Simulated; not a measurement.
# SnTeS: the cost of one run

Computed with an electronic-structure code (DFT PBE+D3(BJ), scalar-relativistic, plane waves, PAW, unless a step's input says otherwise).

5 further runs of the same task are left out: 1 that didn't finish, 4 set aside as unsound or not needed.

## (1) The structure to begin with

Symmetry: P3m1, No. 156, trigonal system. The conventional cell has a = 3.590 Å, b = 3.590 Å, c = 32.000 Å, α = 90.00°, β = 90.00°, γ = 120.00°. Sn (site symmetry 3m) has 3 S at 2.59 Å and 3 Te at 3.25 Å as nearest neighbours. S (site symmetry 3m) has 3 Sn at 2.59 Å as nearest neighbours. Te (site symmetry 3m) has 3 Sn at 3.25 Å as nearest neighbours.

Structure file:

```cif
data_structure
_symmetry_space_group_name_H-M 'P 1'
_symmetry_Int_Tables_number 1
_cell_length_a 3.5899
_cell_length_b 3.5899
_cell_length_c 32.0000
_cell_angle_alpha 90.000
_cell_angle_beta 90.000
_cell_angle_gamma 120.000
_cell_volume 357.14
loop_
_atom_site_label
_atom_site_type_symbol
_atom_site_fract_x
_atom_site_fract_y
_atom_site_fract_z
_atom_site_occupancy
Sn1 Sn 0.00000 0.00000 0.50988 1
S1 S 0.33333 0.66667 0.55828 1
Te1 Te 0.33333 0.66667 0.43184 1
```

This sheet was relaxed beforehand with the same method; its gap on the mesh is none (metal).

## (3) The grid

Atoms count from 1 in the order of the input.

The upper layer of a bilayer is slid over the lower one; relaxed at each slide: nothing; the origin of the map has Te6 above S2; the distance between the facing planes is held at 3.79 Å.

The axes are (1) slide of the upper layer along the first cell vector, from Te6 above S2: 6 values from 0.000 to 0.833, periodic; (2) slide of the upper layer along the second cell vector, from Te6 above S2: 6 values from 0.000 to 0.833, periodic.

Nothing else is relaxed. Points are written as (first, second).

The two vectors of the plane (Å): (3.590, 0.000, 0.000); (-1.795, 3.109, 0.000).

(The set-up runs are not shown.)

## (4) Grid point (0/6, 0/6) of the map's two axes

File input.yaml:

```yaml
crystal:
  lattice:
    - [3.5898945112, 0.0, 0.0]
    - [-1.7949472556, 3.1089398436, 0.0]
    - [0.0, 0.0, 25.5916173367]
  atoms:
    - { symbol: Sn, position: [0.0, 0.0, 0.2734163536] }
    - { symbol: S, position: [0.3333333333, 0.6666666667, 0.3339299957] }
    - { symbol: Te, position: [0.3333333333, 0.6666666667, 0.175838828] }
    - { symbol: Sn, position: [0.0, 0.0, 0.5796028898] }
    - { symbol: S, position: [0.3333333333, 0.6666666667, 0.640116532] }
    - { symbol: Te, position: [0.3333333333, 0.6666666667, 0.4820253642] }
basis:
  ecutwfc: 420
kpoints:
  mp_grid: { grid: [9, 9, 1] }
hamiltonian:
  xc: pbe
  dispersion: d3bj
scf:
  occupations: { method: gaussian, width: 0.1 }
output:
  forces: true
  eigenvalues: true
efield:
  axis: 3
  dipole_correction: true
  ramp_width: 0.04
```

Launch:

```bash
$ dft run input.yaml --threads 1 --pin off --max-ram 3072MiB --backend cpu --events-out ev --progress --plain --runs-dir out
```

Q: Estimate wall time and peak memory on 1 thread of Arm Neoverse V1, shared host.

About 13 s, with a peak of 0.47 GiB.
